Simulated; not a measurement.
**One shape, several levels: doublet [CH2I2]+**

We compute a comparison of 6 runs (UHF/3-21G, UB3LYP/def2-SVP, UHSE06/def2-SVP, UPBE0/def2-SVP, UCCSD/def2-SVP, UCCSD(T)/def2-SVP) of doublet [CH2I2]+. 

The results are computed with an electronic-structure code.

53 further runs of the same task are left out: 4 that didn't finish, 49 set aside as unsound or not needed.

## 1. The system as given

The species is [CH2I2]+ (5 atoms), meant as a doublet with charge +1. SMILES of the parent species: `ICI`. The shape is that of a PBE0-D4/def2-TZVP optimisation. That shape belongs to the parent species and isn't relaxed for this state.

Bond lengths: I1–C2 2.122 Å, C2–I3 2.122 Å, C2–H4 1.084 Å, C2–H5 1.084 Å. Angles: I1–C2–I3 115.2°, I1–C2–H4 107.5°, I1–C2–H5 107.5°, I3–C2–H4 107.5°, I3–C2–H5 107.5°, H4–C2–H5 111.7°.

## 2. A single-point energy at UHF/3-21G (run 1)

run.yaml

```yaml
crystal:
  periodic: [false, false, false]
  atoms:
    - {symbol: I, position_ang: [-0.649400, -0.998600, 1.624400]}
    - {symbol: C, position_ang: [-0.133200, 0.090700, -0.122200]}
    - {symbol: I, position_ang: [1.923900, 0.045000, -0.642100]}
    - {symbol: H, position_ang: [-0.403500, 1.126400, 0.047700]}
    - {symbol: H, position_ang: [-0.688000, -0.337100, -0.949100]}
basis:
  gaussian: {orbitals: 3-21G-spherical.json}
total_charge: 1
magnetization: {spin_polarized: true, initial_magnetization: 1}
hamiltonian: {xc: hf}
accuracy: high
output: {orbitals: {seedname: orbitals}}
```

The basis set 3-21G is read from a file made from the Basis Set Exchange's data (not shown).

Launch:

```bash
dft run run.yaml --threads 1 --pin off --max-ram 3480MiB --events-out events.jsonl --progress --plain --runs-dir runs
```

The program printed:

```text
Warning: RAYON_NUM_THREADS=1 ignored (pool sized by the plan → 1); use --threads N
Functional definition: HF
  name "HF"
  exchange = exact_x
  correlation = 0
1512 factors; integrals over basis functions are off by at most 1.4e-8 eV
mean field evaluation 1: about -375872.4135 eV, gradient 7.8e0 eV
mean field evaluation 2: about -375872.6577 eV, gradient 7.9e0 eV
mean field evaluation 4: about -375873.0668 eV, gradient 1.0e0 eV
mean field evaluation 8: about -375873.0864 eV, gradient 7.7e-2 eV
mean field evaluation 16: about -375873.0868 eV, gradient 6.1e-3 eV
mean field evaluation 32: about -375872.9661 eV, gradient 4.1e0 eV
mean field evaluation 64: about -375873.0878 eV, gradient 2.6e-1 eV
mean field evaluation 96: about -375873.2398 eV, gradient 1.6e-3 eV
mean field evaluation 128: about -375872.4751 eV, gradient 3.0e0 eV
mean field evaluation 160: about -375873.2398 eV, gradient 3.9e-5 eV
mean field evaluation 192: about -375873.0978 eV, gradient 1.0e-1 eV
mean field evaluation 224: about -375873.0868 eV, gradient 8.0e-6 eV
mean field evaluation 256: about -375873.0899 eV, gradient 4.0e-2 eV
mean field -375873.23987489 eV, -13813.0867893698 hartree, gradient 2.0e-8 eV, S^2 0.757082; 5 other end points of the search recorded, 0 dependent functions left out
reference -375873.23987489 eV, -13813.0867893698 hartree; 57, 56 occupied and 18, 19 virtual orbitals, 1512 factors
Total energy: -375873.23987489 eV, -13813.0867893698 hartree
```

Run time: 31 s. Hardware: 1 thread of Arm Neoverse V1, shared host; peak memory 0.54 GiB.

## 3. The energy at UB3LYP/def2-SVP (core potential) (run 2)

run.yaml

```yaml
basis:
  gaussian:
    orbitals: def2-SVP
crystal:
  periodic: [false, false, false]
  atoms:
    - {symbol: I, position_ang: [-0.649400, -0.998600, 1.624400]}
    - {symbol: C, position_ang: [-0.133200, 0.090700, -0.122200]}
    - {symbol: I, position_ang: [1.923900, 0.045000, -0.642100]}
    - {symbol: H, position_ang: [-0.403500, 1.126400, 0.047700]}
    - {symbol: H, position_ang: [-0.688000, -0.337100, -0.949100]}
hamiltonian:
  xc: {name: B3LYP}
total_charge: 1
magnetization:
  spin_polarized: true
  initial_magnetization: 1
output:
  orbitals: {seedname: orbitals}
accuracy: high
```

Launch:

```bash
dft run run.yaml --threads 1 --pin off --max-ram 3480MiB --events-out events.jsonl --progress --plain --runs-dir runs
```

The program printed:

```text
Warning: RAYON_NUM_THREADS=1 ignored (pool sized by the plan → 1); use --threads N
Functional definition: B3LYP
  name "B3LYP"
  parameter a0 = 0.2
  parameter ax = 0.72
  parameter ac = 0.81
  exchange = (1 - a0 - ax)*slater_x + ax*b88_x + a0*exact_x
  correlation = (1 - ac)*vwn_rpa_c + ac*lyp_c
1874 factors; integrals over basis functions are off by at most 3.3e-9 eV
mean field evaluation 1: about -17257.0634 eV, gradient 4.2e1 eV
mean field evaluation 2: about -17226.0060 eV, gradient 7.1e1 eV
mean field evaluation 4: about -17265.8969 eV, gradient 3.1e0 eV
mean field evaluation 8: about -17266.0153 eV, gradient 3.3e-1 eV
mean field evaluation 16: about -17266.0162 eV, gradient 2.7e-4 eV
mean field evaluation 32: about -17266.0162 eV, gradient 1.1e-5 eV
mean field evaluation 64: about -17265.8721 eV, gradient 7.2e-1 eV
mean field -17266.01620533 eV, -634.5143922196 hartree, gradient 5.1e-8 eV, S^2 0.754053; 6 other end points of the search recorded, 0 dependent functions left out
reference -17266.01623793 eV, -634.5143934176 hartree; 29, 28 occupied and 47, 48 virtual orbitals, 1874 factors
Total energy: -17266.01623793 eV, -634.5143934176 hartree
```

Wall time 35 s (1 thread of Arm Neoverse V1, shared host); peak memory 0.41 GiB.

Runs 3 to 5 aren't shown in full; the table further down has their settings and results.

## 4. A single-point energy at UCCSD(T)/def2-SVP (core potential) (run 6)

input.yaml

```yaml
crystal:
  periodic: [false, false, false]
  atoms:
    - {symbol: I, position_ang: [-0.649400, -0.998600, 1.624400]}
    - {symbol: C, position_ang: [-0.133200, 0.090700, -0.122200]}
    - {symbol: I, position_ang: [1.923900, 0.045000, -0.642100]}
    - {symbol: H, position_ang: [-0.403500, 1.126400, 0.047700]}
    - {symbol: H, position_ang: [-0.688000, -0.337100, -0.949100]}
basis:
  gaussian: {orbitals: def2-SVP}
total_charge: 1
magnetization: {spin_polarized: true, initial_magnetization: 1}
correlation: {method: ccsd_t, frozen_orbitals: {C: 1, H: 0, I: 4}}
accuracy: high
scf: {omitted_lower_state_checks: [cluster_reference, increment]}
```

Launch:

```bash
dft run input.yaml --threads 1 --pin off --max-ram 3480MiB --events-out events.jsonl --progress --plain --runs-dir runs
```

The program printed:

```text
Warning: RAYON_NUM_THREADS=1 ignored (pool sized by the plan → 1); use --threads N
[... 17 lines left out ...]
9 core orbitals not correlated: weight in the atoms' cores, before any rotation towards them, 1.000 or more for the frozen orbitals, at most 0.000 for the correlated occupied ones
[... 40 lines left out ...]
Total energy: -17207.58594030 eV, -632.3671195853 hartree
Checks for a lower state left out: cluster_reference, increment
```

Run time: 2.2 min. Hardware: 1 thread of Arm Neoverse V1, shared host; peak memory 0.79 GiB.

## 5. Overview of the runs

```csv
run,level,core potential,frozen core orbitals,energy (Eh),HOMO energy (eV),LUMO energy (eV),⟨S²⟩,wall time
1,UHF/3-21G,none,–,-13813.086789,-14.69,-8.10,0.757,31 s
2,UB3LYP/def2-SVP (core potential),def2-SVP,–,-634.514393,-12.92,-11.55,0.754,35 s
3,UHSE06/def2-SVP (core potential),def2-SVP,–,-634.295755,-12.79,-11.76,0.756,48 s
4,UPBE0/def2-SVP (core potential),def2-SVP,–,-634.300429,-13.16,-11.41,0.756,34 s
5,UCCSD/def2-SVP (core potential),def2-SVP,9,-632.353199,–,–,0.762,1.8 min
6,UCCSD(T)/def2-SVP (core potential),def2-SVP,9,-632.367120,–,–,0.762,2.2 min
```

## 6. Results

| quantity | value |
| --- | --- |
| run 6: total energy | -632.36712 Eh |
| run 6: correlation energy (9 core orbitals frozen) | -408.7 mEh |
| run 6: (T) correction | -13.92 mEh |
| run 6: ⟨S²⟩ of the reference determinant | 0.762 |
| run 6: T1 diagnostic | 0.048 |

Totals of different functionals can't be ranked against each other. Some runs of one species differ in core potentials or relativity; totals across that change don't compare. In run 1 relativity is left out where basis or elements ask for it. All runs together took 6.5 min, the longest 2.2 min.
